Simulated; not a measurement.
**The pair BF₄···ClH, charge −1: a pair, distance and slip**

How does the energy of the pair BF₄···ClH, charge −1 change over two coordinates at once? A grid of runs gives the map.

Computed with an electronic-structure code. Level: RKS B3LYP-D4/def2-SVPD.

**1. Starting geometry**

7 atoms, charge -1, spin multiplicity 1.

Atoms are counted from 1 here; the program's logs count them from 0.

Bond lengths: F1–B2 1.484 Å, B2–F3 1.405 Å, B2–F4 1.405 Å, B2–F5 1.406 Å, Cl6–H7 1.372 Å. Angles: F1–B2–F3 107.8°, F1–B2–F4 107.8°, F1–B2–F5 106.7°, F3–B2–F4 111.3°, F3–B2–F5 111.4°, F4–B2–F5 111.5°.

Geometry (Å):

```
F    -0.10056    0.78670    0.17579
B     0.04996   -0.16508   -0.95302
F     1.39615   -0.56511   -1.00127
F    -0.79924   -1.25725   -0.71055
F    -0.32090    0.52771   -2.11857
Cl   -0.12192    0.25119    2.98450
H    -0.10349    0.42193    1.62313
```

This geometry comes from a loose relaxation at PBE in a small basis, which is not shown.

**2. Geometry optimisation**

Contents of input.yaml:

```yaml
crystal:
  periodic: [false, false, false]
  atoms:
    - { symbol: F, position_ang: [-0.100562, 0.786703, 0.175787] }
    - { symbol: B, position_ang: [0.04996, -0.165078, -0.953023] }
    - { symbol: F, position_ang: [1.396153, -0.565111, -1.001274] }
    - { symbol: F, position_ang: [-0.799242, -1.257246, -0.710548] }
    - { symbol: F, position_ang: [-0.320904, 0.527713, -2.118573] }
    - { symbol: Cl, position_ang: [-0.121917, 0.251187, 2.984499] }
    - { symbol: H, position_ang: [-0.103488, 0.421933, 1.623132] }
total_charge: -1
basis:
  gaussian: { orbitals: def2-SVPD }
hamiltonian:
  xc: { name: B3LYP }
  dispersion: d4
output:
  forces: true
relax:
  f_tol: 0.003
  max_steps: 120
```

The run is started by

```
$ dft run input.yaml --threads 1 --pin off --max-ram 2560MiB --backend cpu --events-out ev --progress --plain --runs-dir out
```

What it wrote, shortened:

```text
Warning: RAYON_NUM_THREADS=1 ignored (pool sized by the plan → 1); use --threads N
[...]
Functional definition: B3LYP
[...]
1239 factors; their error is unknown
[...]
mean field -24080.81313827 eV, -884.9535602699 hartree, gradient 2.7e-5 eV, S^2 0.000000; 0 other end points of the search recorded, 0 dependent functions left out
[...]
reference -24080.81340980 eV, -884.9535702487 hartree; 30, 30 occupied and 117, 117 virtual orbitals, 1239 factors
relax step   1: F+E_penalty+E_count = -24080.99071477 eV  Δ(F+E_penalty+E_count) = +0.000e0 eV  max|allowed force component| = 3.889e-1 eV/Å  Δτ_max = 0.0000 Å  (26 SCF iters, accepted)
[...]
relax step   4: F+E_penalty+E_count = -24081.00552229 eV  Δ(F+E_penalty+E_count) = -1.165e-3 eV  max|allowed force component| = 6.763e-2 eV/Å  Δτ_max = 0.0159 Å  (29 SCF iters, accepted)
[...]
relax step   7: F+E_penalty+E_count = -24081.00594265 eV  Δ(F+E_penalty+E_count) = -6.054e-5 eV  max|allowed force component| = 2.821e-3 eV/Å  Δτ_max = 0.0105 Å  (29 SCF iters, accepted)
[...]
relax step  10: F+E_penalty+E_count = -24081.00616188 eV  Δ(F+E_penalty+E_count) = -7.156e-5 eV  max|allowed force component| = 3.587e-2 eV/Å  Δτ_max = 0.0509 Å  (28 SCF iters, accepted)
[...]
relax step  13: F+E_penalty+E_count = -24081.00626729 eV  Δ(F+E_penalty+E_count) = -2.005e-5 eV  max|allowed force component| = 2.163e-3 eV/Å  Δτ_max = 0.0157 Å  (28 SCF iters, accepted)
[...]
relax step  14: F+E_penalty+E_count = -24081.00627198 eV  Δ(F+E_penalty+E_count) = -4.688e-6 eV  max|allowed force component| = 3.011e-3 eV/Å  Δτ_max = 0.0125 Å  (29 SCF iters, accepted)
[...]
relax step  15: F+E_penalty+E_count = -24081.00627318 eV  Δ(F+E_penalty+E_count) = -1.192e-6 eV  max|allowed force component| = 2.284e-3 eV/Å  Δτ_max = 0.0023 Å  (31 SCF iters, accepted)
1239 factors; their error is unknown
[...]
mean field -24080.82992085 eV, -884.9541770184 hartree, gradient 1.2e-5 eV, S^2 0.000000; 1 other end points of the search recorded, 0 dependent functions left out
[...]
reference -24080.83019234 eV, -884.9541869956 hartree; 30, 30 occupied and 117, 117 virtual orbitals, 1239 factors
Total energy: -24081.00654467 eV, -884.9606678240 hartree
Atom 0 at    -0.239979     0.743040     0.152182 Å, force    -0.000092    -0.000572     0.000677 eV/Å
Atom 1 at     0.025351    -0.165016    -0.961283 Å, force     0.001051     0.000205    -0.000450 eV/Å
Atom 2 at     1.366525    -0.553108    -0.890746 Å, force    -0.002284    -0.000041    -0.000278 eV/Å
Atom 3 at    -0.822573    -1.268531    -0.829024 Å, force     0.001123     0.000529    -0.000164 eV/Å
Atom 4 at    -0.236560     0.534440    -2.142585 Å, force     0.000179    -0.000598     0.000753 eV/Å
Atom 5 at    -0.002934     0.284319     3.004359 Å, force    -0.000241    -0.000157    -0.000488 eV/Å
Atom 6 at    -0.089830     0.424956     1.667096 Å, force     0.000264     0.000635    -0.000050 eV/Å
Dipole moment:    -0.024146     0.104138     0.338070 e Å
```

It took 98 s on 1 thread of Arm Neoverse V2, shared host; peak memory 0.34 GiB.

Energy and force along the way:

```tsv
step	energy from step 1 (eV)	largest force component (eV/Å)
1	0.0000	0.3889
2	-0.0092	0.2312
3	-0.0136	0.0902
4	-0.0148	0.0676
5	-0.0151	0.0624
6	-0.0152	0.0063
7	-0.0152	0.0028
8	-0.0153	0.0087
9	-0.0154	0.0113
10	-0.0154	0.0359
11	-0.0155	0.0181
12	-0.0155	0.0080
13	-0.0156	0.0022
14	-0.0156	0.0030
15	-0.0156	0.0023
```

Bonds that changed most:

```tsv
bond	before (Å)	after (Å)	change (Å)
Cl6–H7	1.372	1.347	-0.025
F1–B2	1.484	1.461	-0.023
B2–F5	1.406	1.398	-0.008
B2–F3	1.405	1.398	-0.007
B2–F4	1.405	1.398	-0.007
```

**3. Reference: BF₄− by itself**

Contents of input.yaml:

```yaml
crystal:
  periodic: [false, false, false]
  atoms:
    - { symbol: F, position_ang: [-0.239979, 0.74304, 0.152182] }
    - { symbol: B, position_ang: [0.025351, -0.165016, -0.961283] }
    - { symbol: F, position_ang: [1.366525, -0.553108, -0.890746] }
    - { symbol: F, position_ang: [-0.822573, -1.268531, -0.829024] }
    - { symbol: F, position_ang: [-0.23656, 0.53444, -2.142585] }
total_charge: -1
basis:
  gaussian: { orbitals: def2-SVPD }
hamiltonian:
  xc: { name: B3LYP }
  dispersion: d4
output:
  forces: true
```

The run is started by

```
$ dft run input.yaml --threads 1 --pin off --max-ram 2560MiB --backend cpu --events-out ev --progress --plain --runs-dir out
```

What it wrote, shortened:

```text
Warning: RAYON_NUM_THREADS=1 ignored (pool sized by the plan → 1); use --threads N
[...]
Functional definition: B3LYP
[...]
899 factors; their error is unknown
[...]
mean field -11544.34823408 eV, -424.2469725621 hartree, gradient 1.7e-5 eV, S^2 0.000000; 0 other end points of the search recorded, 0 dependent functions left out
[...]
reference -11544.34847321 eV, -424.2469813501 hartree; 21, 21 occupied and 91, 91 virtual orbitals, 899 factors
Total energy: -11544.46133758 eV, -424.2511290392 hartree
Atom 0 at    -0.239979     0.743040     0.152182 Å, force     0.128712    -0.434682    -0.466753 eV/Å
Atom 1 at     0.025351    -0.165016    -0.961283 Å, force    -0.283412     0.970566     1.162355 eV/Å
Atom 2 at     1.366525    -0.553108    -0.890746 Å, force     0.278943    -0.190197    -0.145355 eV/Å
Atom 3 at    -0.822573    -1.268531    -0.829024 Å, force    -0.120551    -0.321296    -0.133780 eV/Å
Atom 4 at    -0.236560     0.534440    -2.142585 Å, force    -0.003692    -0.024392    -0.416467 eV/Å
Dipole moment:     0.017182    -0.058802    -0.070431 e Å
```

It took 2.6 s on 1 thread of Arm Neoverse V2, shared host; peak memory 0.18 GiB.

**4. Reference: HCl by itself**

Contents of input.yaml:

```yaml
crystal:
  periodic: [false, false, false]
  atoms:
    - { symbol: Cl, position_ang: [-0.002934, 0.284319, 3.004359] }
    - { symbol: H, position_ang: [-0.08983, 0.424956, 1.667096] }
basis:
  gaussian: { orbitals: def2-SVPD }
hamiltonian:
  xc: { name: B3LYP }
  dispersion: d4
output:
  forces: true
```

The run is started by

```
$ dft run input.yaml --threads 1 --pin off --max-ram 2560MiB --backend cpu --events-out ev --progress --plain --runs-dir out
```

What it wrote, shortened:

```text
Warning: RAYON_NUM_THREADS=1 ignored (pool sized by the plan → 1); use --threads N
[...]
Functional definition: B3LYP
[...]
326 factors; integrals over basis functions are off by at most 1.2e-3 eV
[...]
mean field -12535.78357690 eV, -460.6815493918 hartree, gradient 6.7e-6 eV, S^2 0.000000; 0 other end points of the search recorded, 0 dependent functions left out
[...]
reference -12535.78375917 eV, -460.6815560901 hartree; 9, 9 occupied and 26, 26 virtual orbitals, 326 factors
Total energy: -12535.79304657 eV, -460.6818973957 hartree
Atom 0 at    -0.002934     0.284319     3.004359 Å, force    -0.095625     0.154765    -1.471598 eV/Å
Atom 1 at    -0.089830     0.424956     1.667096 Å, force     0.095625    -0.154765     1.471598 eV/Å
Dipole moment:    -0.016053     0.025981    -0.247044 e Å
```

It took 0.3 s on 1 thread of Arm Neoverse V2, shared host; peak memory 0.069 GiB.

**5. The grid**

First coordinate, separation of F1 and H7 along their line in the relaxed pair: 9 values from 1.306 to 3.306 Å. Second coordinate, sideways slip of Cl6, H7: 9 values from −2.20 Å.

Nothing else is relaxed (both partners rigid). Energies count from the ion and the molecule far apart, frozen as in the relaxed pair, each in its own basis (no counterpoise correction). Points are written as (first, second).

Below, 3 of the grid's runs; all are launched alike.

**6. The run at (1.594 Å, −1.10 Å)**

Contents of input.yaml:

```yaml
crystal:
  periodic: [false, false, false]
  atoms:
    - { symbol: F, position_ang: [-0.239979, 0.74304, 0.152182] }
    - { symbol: B, position_ang: [0.025351, -0.165016, -0.961283] }
    - { symbol: F, position_ang: [1.366525, -0.553108, -0.890746] }
    - { symbol: F, position_ang: [-0.822573, -1.268531, -0.829024] }
    - { symbol: F, position_ang: [-0.23656, 0.53444, -2.142585] }
    - { symbol: Cl, position_ang: [0.329151, -0.744046, 2.79534] }
    - { symbol: H, position_ang: [0.242255, -0.603409, 1.458077] }
total_charge: -1
basis:
  gaussian: { orbitals: def2-SVPD }
hamiltonian:
  xc: { name: B3LYP }
  dispersion: d4
output:
  forces: true
```

The run is started by

```
$ dft run input.yaml --threads 1 --pin off --max-ram 2560MiB --backend cpu --events-out ev --progress --plain --runs-dir out
```

What it wrote, shortened:

```text
Warning: RAYON_NUM_THREADS=1 ignored (pool sized by the plan → 1); use --threads N
[...]
Functional definition: B3LYP
[...]
1239 factors; their error is unknown
[...]
mean field -24080.62495161 eV, -884.9466445380 hartree, gradient 6.9e-5 eV, S^2 0.000000; 0 other end points of the search recorded, 0 dependent functions left out
[...]
reference -24080.62522389 eV, -884.9466545440 hartree; 30, 30 occupied and 117, 117 virtual orbitals, 1239 factors
Total energy: -24080.81078429 eV, -884.9534737627 hartree
Atom 0 at    -0.239979     0.743040     0.152182 Å, force     0.190604    -0.604964    -0.270996 eV/Å
Atom 1 at     0.025351    -0.165016    -0.961283 Å, force    -0.277894     0.869149     0.259372 eV/Å
Atom 2 at     1.366525    -0.553108    -0.890746 Å, force     0.124194    -0.154442     0.037846 eV/Å
Atom 3 at    -0.822573    -1.268531    -0.829024 Å, force    -0.006954    -0.197528     0.040928 eV/Å
Atom 4 at    -0.236560     0.534440    -2.142585 Å, force     0.018054    -0.071587    -0.197271 eV/Å
Atom 5 at     0.329151    -0.744046     2.795340 Å, force     0.010830    -0.109143    -0.814329 eV/Å
Atom 6 at     0.242255    -0.603409     1.458077 Å, force    -0.058834     0.268515     0.944451 eV/Å
Dipole moment:     0.049653    -0.108728     0.459420 e Å
```

It took 6.4 s on 1 thread of Arm Neoverse V2, shared host; peak memory 0.34 GiB.

That is −53.7 kJ/mol from the zero.

**7. The run at (1.594 Å, 0.00 Å)**

Changes to input.yaml since step 6:

```diff
@@ -8,4 +8,4 @@
     - { symbol: F, position_ang: [-0.23656, 0.53444, -2.142585] }
-    - { symbol: Cl, position_ang: [0.329151, -0.744046, 2.79534] }
-    - { symbol: H, position_ang: [0.242255, -0.603409, 1.458077] }
+    - { symbol: Cl, position_ang: [0.00081, 0.276386, 3.042141] }
+    - { symbol: H, position_ang: [-0.086085, 0.417023, 1.704878] }
 total_charge: -1
```

The run is started by

```
$ dft run input.yaml --threads 1 --pin off --max-ram 2560MiB --backend cpu --events-out ev --progress --plain --runs-dir out
```

What it wrote, shortened:

```text
Warning: RAYON_NUM_THREADS=1 ignored (pool sized by the plan → 1); use --threads N
[...]
Functional definition: B3LYP
[...]
1239 factors; their error is unknown
[...]
mean field -24080.82948691 eV, -884.9541610715 hartree, gradient 4.4e-5 eV, S^2 0.000000; 0 other end points of the search recorded, 0 dependent functions left out
[...]
reference -24080.82975896 eV, -884.9541710692 hartree; 30, 30 occupied and 117, 117 virtual orbitals, 1239 factors
Total energy: -24081.00460479 eV, -884.9605965349 hartree
Atom 0 at    -0.239979     0.743040     0.152182 Å, force     0.015629    -0.042277     0.065103 eV/Å
Atom 1 at     0.025351    -0.165016    -0.961283 Å, force    -0.015496     0.055690     0.058927 eV/Å
Atom 2 at     1.366525    -0.553108    -0.890746 Å, force     0.012367    -0.010214    -0.005243 eV/Å
Atom 3 at    -0.822573    -1.268531    -0.829024 Å, force    -0.004898    -0.016449    -0.004568 eV/Å
Atom 4 at    -0.236560     0.534440    -2.142585 Å, force     0.000299    -0.002571    -0.018713 eV/Å
Atom 5 at     0.000810     0.276386     3.042141 Å, force    -0.009586     0.015884    -0.134899 eV/Å
Atom 6 at    -0.086085     0.417023     1.704878 Å, force     0.001686    -0.000064     0.039393 eV/Å
Dipole moment:    -0.022345     0.101742     0.371687 e Å
```

It took 6 s on 1 thread of Arm Neoverse V2, shared host; peak memory 0.33 GiB.

That is −72.4 kJ/mol from the zero.

**8. Point (1.415 Å, −1.10 Å)**

Changes to input.yaml since step 7:

```diff
@@ -8,4 +8,4 @@
     - { symbol: F, position_ang: [-0.23656, 0.53444, -2.142585] }
-    - { symbol: Cl, position_ang: [0.00081, 0.276386, 3.042141] }
-    - { symbol: H, position_ang: [-0.086085, 0.417023, 1.704878] }
+    - { symbol: Cl, position_ang: [0.311869, -0.707436, 2.620978] }
+    - { symbol: H, position_ang: [0.224973, -0.566799, 1.283715] }
 total_charge: -1
```

The run is started by

```
$ dft run input.yaml --threads 1 --pin off --max-ram 2560MiB --backend cpu --events-out ev --progress --plain --runs-dir out
```

What it wrote, shortened:

```text
Warning: RAYON_NUM_THREADS=1 ignored (pool sized by the plan → 1); use --threads N
[...]
Functional definition: B3LYP
[...]
1239 factors; their error is unknown
[...]
mean field -24080.56781660 eV, -884.9445448648 hartree, gradient 6.1e-5 eV, S^2 0.000000; 0 other end points of the search recorded, 0 dependent functions left out
[...]
reference -24080.56808537 eV, -884.9445547421 hartree; 30, 30 occupied and 117, 117 virtual orbitals, 1239 factors
Total energy: -24080.76258470 eV, -884.9517024605 hartree
Atom 0 at    -0.239979     0.743040     0.152182 Å, force     0.163281    -0.538697    -0.453663 eV/Å
Atom 1 at     0.025351    -0.165016    -0.961283 Å, force    -0.282087     0.858108     0.002014 eV/Å
Atom 2 at     1.366525    -0.553108    -0.890746 Å, force     0.086234    -0.138631     0.050338 eV/Å
Atom 3 at    -0.822573    -1.268531    -0.829024 Å, force     0.015016    -0.162156     0.051952 eV/Å
Atom 4 at    -0.236560     0.534440    -2.142585 Å, force     0.020641    -0.076950    -0.168516 eV/Å
Atom 5 at     0.311869    -0.707436     2.620978 Å, force     0.063822    -0.245866    -0.545866 eV/Å
Atom 6 at     0.224973    -0.566799     1.283715 Å, force    -0.066908     0.304191     1.063741 eV/Å
Dipole moment:     0.036690    -0.078052     0.363076 e Å
```

It took 6.8 s on 1 thread of Arm Neoverse V2, shared host; peak memory 0.34 GiB.

Energy on the map's scale: −49.0 kJ/mol.

**9. Energy over the grid**

81 points were computed. Energies in kJ/mol, from the ion and the molecule far apart, frozen as in the relaxed pair, each in its own basis (no counterpoise correction):

```
sideways slip of Cl6, H7 (Å) ↓, separation of F1 and H7 along their line in the relaxed pair (Å) →  1.306  1.415  1.594  1.813  2.064  2.342  2.643  2.965  3.306
                                                                                              2.20  −28.3  −27.7  −26.5  −24.8  −22.8  −20.6  −18.4  −16.4  −14.5
                                                                                              1.65  −40.9  −40.2  −38.3  −35.2  −31.3  −27.4  −23.6  −20.3  −17.5
                                                                                              1.10  −53.8  −54.4  −52.6  −48.0  −41.8  −35.3  −29.5  −24.5  −20.5
                                                                                              0.55  −60.2  −65.5  −66.1  −60.5  −51.8  −42.7  −34.7  −28.2  −23.0
                                                                                              0.00  −59.8  −69.3  −72.4  −66.8  −56.9  −46.5  −37.4  −30.1  −24.5
                                                                                             −0.55  −52.6  −61.6  −65.9  −62.4  −54.6  −45.4  −36.9  −30.0  −24.6
                                                                                             −1.10  −41.9  −49.0  −53.7  −52.8  −47.8  −41.1  −34.3  −28.4  −23.6
                                                                                             −1.65  −41.4  −45.1  −47.1  −45.6  −41.6  −36.3  −30.9  −26.0  −21.9
                                                                                             −2.20  −44.7  −45.1  −43.9  −40.8  −36.6  −31.9  −27.3  −23.3  −19.9
```

The largest force on an atom (eV/Å) at each point:

| sideways slip of Cl6, H7 (Å) ↓, separation of F1 and H7 along their line in the relaxed pair (Å) → | 1.306 | 1.415 | 1.594 | 1.813 | 2.064 | 2.342 | 2.643 | 2.965 | 3.306 |
| --- | --- | --- | --- | --- | --- | --- | --- | --- | --- |
| 2.20 | 1.31 | 1.32 | 1.33 | 1.34 | 1.35 | 1.36 | 1.37 | 1.38 | 1.40 |
| 1.65 | 1.14 | 1.17 | 1.22 | 1.26 | 1.30 | 1.32 | 1.34 | 1.36 | 1.37 |
| 1.10 | 0.87 | 0.86 | 0.96 | 1.10 | 1.20 | 1.27 | 1.30 | 1.33 | 1.35 |
| 0.55 | 0.73 | 0.47 | 0.50 | 0.85 | 1.07 | 1.20 | 1.27 | 1.31 | 1.34 |
| 0.00 | 1.39 | 0.65 | 0.14 | 0.67 | 0.98 | 1.16 | 1.25 | 1.30 | 1.33 |
| −0.55 | 0.95 | 0.56 | 0.52 | 0.76 | 1.02 | 1.17 | 1.25 | 1.30 | 1.35 |
| −1.10 | 1.24 | 1.11 | 0.98 | 1.04 | 1.15 | 1.24 | 1.31 | 1.37 | 1.41 |
| −1.65 | 1.57 | 1.51 | 1.45 | 1.42 | 1.41 | 1.42 | 1.44 | 1.45 | 1.47 |
| −2.20 | 1.87 | 1.80 | 1.71 | 1.64 | 1.59 | 1.55 | 1.53 | 1.52 | 1.52 |

**10. Outcome**

| quantity | value |
| --- | --- |
| lowest point | (1.594 Å, 0.00 Å), −72.4 kJ/mol |
| highest computed point | (3.306 Å, 2.20 Å), 57.9 kJ/mol above the lowest |
| largest force on an atom (eV/Å) | 0.14 at (1.594 Å, 0.00 Å) to 1.87 at (1.306 Å, −2.20 Å); 0.14 at the lowest point |
| time for the whole task | 11 min on 1 thread, shared host |

What this shows: The lowest computed point is at (1.594 Å, 0.00 Å), −72.4 kJ/mol from the ion and the molecule far apart, frozen as in the relaxed pair, each in its own basis (no counterpoise correction). The grid is coarse, so the true minimum lies between grid points and may sit elsewhere than the lowest one. No other kind of well shows on this grid. The highest computed point, (3.306 Å, 2.20 Å), lies 57.9 kJ/mol above the lowest. Round the minimum the valley is somewhat tilted: raising the first coordinate shifts the best value of sideways slip of Cl6, H7 downwards (coupling k₁₂/√(k₁₁k₂₂) about 0.1). Without a counterpoise correction the wells come out somewhat too deep.
